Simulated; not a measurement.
# Au atom: energies up the ladder

Wanted for Au atom: energies up the ladder. Spin multiplicity 2.

Method: the levels named in each step.

## Step 1: The starting structure

Coordinates:

```xyz
1

Au    0.0000    0.0000    0.0000
```

## Step 2: Single point, PBE0/def2-TZVPPD

Input file input.yaml:

```yaml
crystal:
  periodic: [false, false, false]
  atoms:
    - { symbol: Au, position_ang: [0.0, 0.0, 0.0] }
magnetization:
  spin_polarized: true
  initial_magnetization: 1
basis:
  gaussian: { orbitals: def2-TZVPPD.json }
hamiltonian:
  xc: pbe0
```

Launch:

```console
$ dft run input.yaml --threads 2 --pin off --max-ram 5120MiB --backend cpu --events-out ev --progress --plain --runs-dir out
```

The program printed:

```text
Warning: RAYON_NUM_THREADS=2 ignored (pool sized by the plan → 2); use --threads N
Engine: dft, x86_64-unknown-linux-gnu
Functional definition: PBE0
  parameter a = 0.25
  parameter kappa = 0.804
  parameter beta = 0.06672455060314922
  exchange = (1 - a)*pbe_x(kappa = kappa, mu = beta*pi^2/3) + a*exact_x
  correlation = pbe_c(beta = beta)
391 factors; their error is unknown
mean field evaluation 1: about -3691.7229 eV, gradient 1.6e1 eV
mean field evaluation 2: about -3691.1788 eV, gradient 2.2e1 eV
mean field evaluation 4: about -3692.6076 eV, gradient 4.6e-2 eV
mean field evaluation 8: about -3692.6476 eV, gradient 4.3e-4 eV
mean field -3692.64762326 eV, -135.7022971883 hartree, gradient 6.3e-6 eV, S^2 0.751334; 0 other end points of the search recorded, 0 dependent functions left out
reference -3692.64764872 eV, -135.7022981239 hartree; 10, 9 occupied and 49, 50 virtual orbitals, 391 factors
Total energy: -3692.64764872 eV, -135.7022981239 hartree
```

It took 1.3 s on 2 threads of Intel Xeon at 2.50GHz (Skylake/Cascade Lake), shared host; peak memory 0.11 GiB.

## Step 3: Single point, PBE/def2-TZVPPD

input.yaml, as its differences from that of step 2:

```diff
@@ -10,2 +10,2 @@
 hamiltonian:
-  xc: pbe0
+  xc: pbe
```

Launch:

```console
$ dft run input.yaml --threads 2 --pin off --max-ram 5120MiB --backend cpu --events-out ev --progress --plain --runs-dir out
```

The program printed:

```text
Warning: RAYON_NUM_THREADS=2 ignored (pool sized by the plan → 2); use --threads N
[... 1 set-up line as earlier in the session ...]
Functional definition: PBE
[... 2 set-up lines as earlier in the session ...]
  exchange = pbe_x(kappa = kappa, mu = beta*pi^2/3)
[... 1 set-up line as earlier in the session ...]
383 factors; their error is unknown
mean field evaluation 1: about -3692.9877 eV, gradient 1.6e1 eV
mean field evaluation 2: about -3686.0142 eV, gradient 4.2e1 eV
mean field evaluation 4: about -3693.8332 eV, gradient 1.3e0 eV
mean field evaluation 8: about -3693.8371 eV, gradient 3.5e-3 eV
mean field evaluation 16: about -3692.5291 eV, gradient 3.5e0 eV
mean field evaluation 32: about -3691.1348 eV, gradient 1.7e1 eV
mean field -3693.83714788 eV, -135.7460114118 hartree, gradient 5.7e-5 eV, S^2 0.751135; 4 other end points of the search recorded, 0 dependent functions left out
reference -3693.83718219 eV, -135.7460126726 hartree; 10, 9 occupied and 49, 50 virtual orbitals, 383 factors
Total energy: -3693.83718219 eV, -135.7460126726 hartree
```

Run time: 3.5 s. Hardware: 2 threads of Intel Xeon at 2.50GHz (Skylake/Cascade Lake), shared host; peak memory 0.11 GiB.

## Step 4: Single point, r2SCAN/def2-TZVPPD

input.yaml, as its differences from that of step 3:

```diff
@@ -10,2 +10,2 @@
 hamiltonian:
-  xc: pbe
+  xc: r2scan
```

Launch:

```console
$ dft run input.yaml --threads 2 --pin off --max-ram 5120MiB --backend cpu --events-out ev --progress --plain --runs-dir out
```

The program printed:

```text
Warning: RAYON_NUM_THREADS=2 ignored (pool sized by the plan → 2); use --threads N
[... 1 set-up line as earlier in the session ...]
Functional definition: r2SCAN
  parameter k0 = 0.174
  parameter k1 = 0.065
  parameter a1 = 4.9479
  exchange = r2scan_x(k0 = k0, k1 = k1, a1 = a1)
  correlation = r2scan_c
383 factors; their error is unknown
mean field evaluation 1: about -3693.2443 eV, gradient 1.7e1 eV
mean field evaluation 2: about -3692.0948 eV, gradient 2.6e1 eV
mean field evaluation 4: about -3694.1924 eV, gradient 8.4e-2 eV
mean field evaluation 8: about -3694.1894 eV, gradient 6.2e-4 eV
mean field evaluation 16: about -3694.0691 eV, gradient 5.9e0 eV
mean field -3694.18940174 eV, -135.7589565025 hartree, gradient 1.6e-5 eV, S^2 0.753124; 1 other end points of the search recorded, 0 dependent functions left out
reference -3694.18941580 eV, -135.7589570192 hartree; 10, 9 occupied and 49, 50 virtual orbitals, 383 factors
Total energy: -3694.18941580 eV, -135.7589570192 hartree
```

Run time: 3 s. Hardware: 2 threads of Intel Xeon at 2.50GHz (Skylake/Cascade Lake), shared host; peak memory 0.14 GiB.

## Step 5: Single point, B3LYP/def2-TZVPPD

input.yaml, as its differences from that of step 4:

```diff
@@ -10,2 +10,2 @@
 hamiltonian:
-  xc: r2scan
+  xc: { name: B3LYP }
```

Launch:

```console
$ dft run input.yaml --threads 2 --pin off --max-ram 5120MiB --backend cpu --events-out ev --progress --plain --runs-dir out
```

The program printed:

```text
Warning: RAYON_NUM_THREADS=2 ignored (pool sized by the plan → 2); use --threads N
[... 1 set-up line as earlier in the session ...]
Functional definition: B3LYP
  parameter a0 = 0.2
  parameter ax = 0.72
  parameter ac = 0.81
  exchange = (1 - a0 - ax)*slater_x + ax*b88_x + a0*exact_x
  correlation = (1 - ac)*vwn_rpa_c + ac*lyp_c
391 factors; their error is unknown
mean field evaluation 1: about -3693.3161 eV, gradient 1.6e1 eV
mean field evaluation 2: about -3692.4773 eV, gradient 2.4e1 eV
mean field evaluation 4: about -3694.2069 eV, gradient 3.2e-2 eV
mean field evaluation 8: about -3694.2381 eV, gradient 2.7e-4 eV
mean field -3694.23807077 eV, -135.7607450562 hartree, gradient 3.8e-6 eV, S^2 0.750631; 0 other end points of the search recorded, 0 dependent functions left out
reference -3694.23822812 eV, -135.7607508388 hartree; 10, 9 occupied and 49, 50 virtual orbitals, 391 factors
Total energy: -3694.23822812 eV, -135.7607508388 hartree
```

Wall time 1.5 s (2 threads of Intel Xeon at 2.50GHz (Skylake/Cascade Lake), shared host); peak memory 0.11 GiB.

## Step 6: Single point, wB97M-V/def2-TZVPPD

input.yaml, as its differences from that of step 5:

```diff
@@ -10,2 +10,2 @@
 hamiltonian:
-  xc: { name: B3LYP }
+  xc: { name: wB97M-V }
```

Launch:

```console
$ dft run input.yaml --threads 2 --pin off --max-ram 5120MiB --backend cpu --events-out ev --progress --plain --runs-dir out
```

The program printed (excerpt; [...] marks lines left out):

```text
Warning: RAYON_NUM_THREADS=2 ignored (pool sized by the plan → 2); use --threads N
[...]
Functional definition: wB97M-V
[...]
  gx(w, u) = 1 - cx + cx01*u + cx10*w
  gss(w, u) = css00 + css04*u^4 + css10*w + css20*w^2 + css43*w^4*u^3
  gos(w, u) = cos00 + cos10*w + (cos20 + cos21*u)*w^2 + (cos60 + cos61*u)*w^6
[...]
      + integral(e_c_pw_mod_opposite_spin*gos(b97_w_opposite, b97_u_opposite)) + vv10(b, c)
383 factors; their error is unknown
69 factors; integrals over basis functions are off by at most 8.6e-5 eV
[...]
mean field -3690.36265105 eV, -135.6183260084 hartree, gradient 9.9e-6 eV, S^2 0.750425; 0 other end points of the search recorded, 0 dependent functions left out
reference -3690.36268106 eV, -135.6183271112 hartree; 10, 9 occupied and 49, 50 virtual orbitals, 383 factors
Total energy: -3690.36268106 eV, -135.6183271112 hartree
```

Run time: 3.7 s. Hardware: 2 threads of Intel Xeon at 2.50GHz (Skylake/Cascade Lake), shared host; peak memory 0.19 GiB.

## Step 7: Single point, B2PLYP/def2-TZVPPD

input.yaml, as its differences from that of step 6:

```diff
@@ -10,2 +10,2 @@
 hamiltonian:
-  xc: { name: wB97M-V }
+  xc: { name: B2PLYP }
```

Launch:

```console
$ dft run input.yaml --threads 2 --pin off --max-ram 5120MiB --backend cpu --events-out ev --progress --plain --runs-dir out
```

The program printed:

```text
Warning: RAYON_NUM_THREADS=2 ignored (pool sized by the plan → 2); use --threads N
[... 1 set-up line as earlier in the session ...]
Functional definition: B2PLYP
  parameter a = 0.53
  parameter c = 0.27
  exchange = (1 - a)*b88_x + a*exact_x
  correlation = (1 - c)*lyp_c + c*(mp2_os + mp2_ss)
407 factors; integrals over basis functions are off by at most 8.0e-5 eV
mean field evaluation 1: about -3683.1944 eV, gradient 1.6e1 eV
mean field evaluation 2: about -3683.1947 eV, gradient 1.6e1 eV
mean field evaluation 4: about -3684.0610 eV, gradient 4.9e-1 eV
mean field evaluation 8: about -3684.0667 eV, gradient 1.1e-2 eV
mean field evaluation 16: about -3684.0668 eV, gradient 3.9e-6 eV
mean field -3684.06676799 eV, -135.3869565733 hartree, gradient 3.8e-6 eV, S^2 0.751055; 0 other end points of the search recorded, 0 dependent functions left out
reference -3684.06686334 eV, -135.3869600774 hartree; 10, 9 occupied and 49, 50 virtual orbitals, 407 factors
second order -18.39222039 eV of doubles, -0.00000000 eV of singles
Total energy: -3689.03276284 eV, -135.5694535182 hartree
```

Run time: 2.2 s. Hardware: 2 threads of Intel Xeon at 2.50GHz (Skylake/Cascade Lake), shared host; peak memory 0.11 GiB.

## Step 8: Single point, LDA/def2-TZVPPD

input.yaml, as its differences from that of step 7:

```diff
@@ -10,2 +10,2 @@
 hamiltonian:
-  xc: { name: B2PLYP }
+  xc: lda
```

Launch:

```console
$ dft run input.yaml --threads 2 --pin off --max-ram 5120MiB --backend cpu --events-out ev --progress --plain --runs-dir out
```

The program printed:

```text
Warning: RAYON_NUM_THREADS=2 ignored (pool sized by the plan → 2); use --threads N
[... 1 set-up line as earlier in the session ...]
Functional definition: SPW92
  exchange = slater_x
  correlation = pw_c
383 factors; their error is unknown
mean field evaluation 1: about -3686.5117 eV, gradient 1.2e1 eV
mean field evaluation 2: about -3680.8598 eV, gradient 3.6e1 eV
mean field evaluation 4: about -3687.0396 eV, gradient 1.5e0 eV
mean field evaluation 8: about -3687.0454 eV, gradient 8.6e-3 eV
mean field evaluation 16: about -3685.7838 eV, gradient 3.4e0 eV
mean field -3687.04536907 eV, -135.4964181443 hartree, gradient 4.5e-6 eV, S^2 0.750699; 1 other end points of the search recorded, 0 dependent functions left out
reference -3687.04539536 eV, -135.4964191102 hartree; 10, 9 occupied and 49, 50 virtual orbitals, 383 factors
Total energy: -3687.04539536 eV, -135.4964191102 hartree
```

Run time: 1.1 s. Hardware: 2 threads of Intel Xeon at 2.50GHz (Skylake/Cascade Lake), shared host; peak memory 0.098 GiB.

## Step 9: Single point, PBE0/def2-SVPD

input.yaml, as its differences from that of step 8:

```diff
@@ -8,4 +8,4 @@
 basis:
-  gaussian: { orbitals: def2-TZVPPD.json }
+  gaussian: { orbitals: def2-SVPD }
 hamiltonian:
-  xc: lda
+  xc: pbe0
```

Launch:

```console
$ dft run input.yaml --threads 2 --pin off --max-ram 5120MiB --backend cpu --events-out ev --progress --plain --runs-dir out
```

The program printed (excerpt; [...] marks lines left out):

```text
Warning: RAYON_NUM_THREADS=2 ignored (pool sized by the plan → 2); use --threads N
[... 7 set-up lines as earlier in the session ...]
216 factors; integrals over basis functions are off by at most 1.8e-4 eV
mean field evaluation 1: about -3691.6198 eV, gradient 1.4e1 eV
mean field evaluation 2: about -3691.3078 eV, gradient 1.7e1 eV
mean field evaluation 4: about -3692.4923 eV, gradient 3.9e-1 eV
mean field evaluation 8: about -3692.4968 eV, gradient 6.0e-3 eV
mean field -3692.49684134 eV, -135.6967560550 hartree, gradient 2.5e-5 eV, S^2 0.751354; 0 other end points of the search recorded, 0 dependent functions left out
reference -3692.49686691 eV, -135.6967569947 hartree; 10, 9 occupied and 25, 26 virtual orbitals, 216 factors
Total energy: -3692.49686691 eV, -135.6967569947 hartree
```

It took 1.3 s on 2 threads of Intel Xeon at 2.50GHz (Skylake/Cascade Lake), shared host; peak memory 0.092 GiB.

## Step 10: Single point, PBE/def2-SVPD

input.yaml, as its differences from that of step 9:

```diff
@@ -10,2 +10,2 @@
 hamiltonian:
-  xc: pbe0
+  xc: pbe
```

Launch:

```console
$ dft run input.yaml --threads 2 --pin off --max-ram 5120MiB --backend cpu --events-out ev --progress --plain --runs-dir out
```

The program printed (excerpt; [...] marks lines left out):

```text
Warning: RAYON_NUM_THREADS=2 ignored (pool sized by the plan → 2); use --threads N
[... 6 set-up lines as earlier in the session ...]
312 factors; their error is unknown
mean field evaluation 1: about -3692.8225 eV, gradient 1.4e1 eV
mean field evaluation 2: about -3686.4836 eV, gradient 3.6e1 eV
mean field evaluation 4: about -3693.6780 eV, gradient 5.7e-1 eV
mean field evaluation 8: about -3693.6751 eV, gradient 1.5e-4 eV
mean field evaluation 16: about -3693.5934 eV, gradient 4.2e0 eV
mean field -3693.67513282 eV, -135.7400574684 hartree, gradient 2.1e-5 eV, S^2 0.751183; 1 other end points of the search recorded, 0 dependent functions left out
reference -3693.67516740 eV, -135.7400587389 hartree; 10, 9 occupied and 25, 26 virtual orbitals, 312 factors
Total energy: -3693.67516740 eV, -135.7400587389 hartree
```

Wall time 1.2 s (2 threads of Intel Xeon at 2.50GHz (Skylake/Cascade Lake), shared host); peak memory 0.093 GiB.

## Step 11: Total energies

```csv
level,energy (eV),CPU time
PBE0/def2-TZVPPD,-3692.6476,2 s
PBE/def2-TZVPPD,-3693.8372,6.2 s
r2SCAN/def2-TZVPPD,-3694.1894,5.1 s
B3LYP/def2-TZVPPD,-3694.2382,2.5 s
wB97M-V/def2-TZVPPD,-3690.3627,6.6 s
B2PLYP/def2-TZVPPD,-3689.0328,3.6 s
LDA/def2-TZVPPD,-3687.0454,1.4 s
PBE0/def2-SVPD,-3692.4969,2.1 s
PBE/def2-SVPD,-3693.6752,1.9 s
```

## Step 12: What came out

```
               quantity         value
energy at PBE/def2-SVPD  -3693.675 eV
```

What this shows: These totals serve in differences with atoms or fragments at the same level; alone they don't rank the methods. Heavy atoms carry effective core potentials in def2 sets, and spin-orbit coupling is left out.
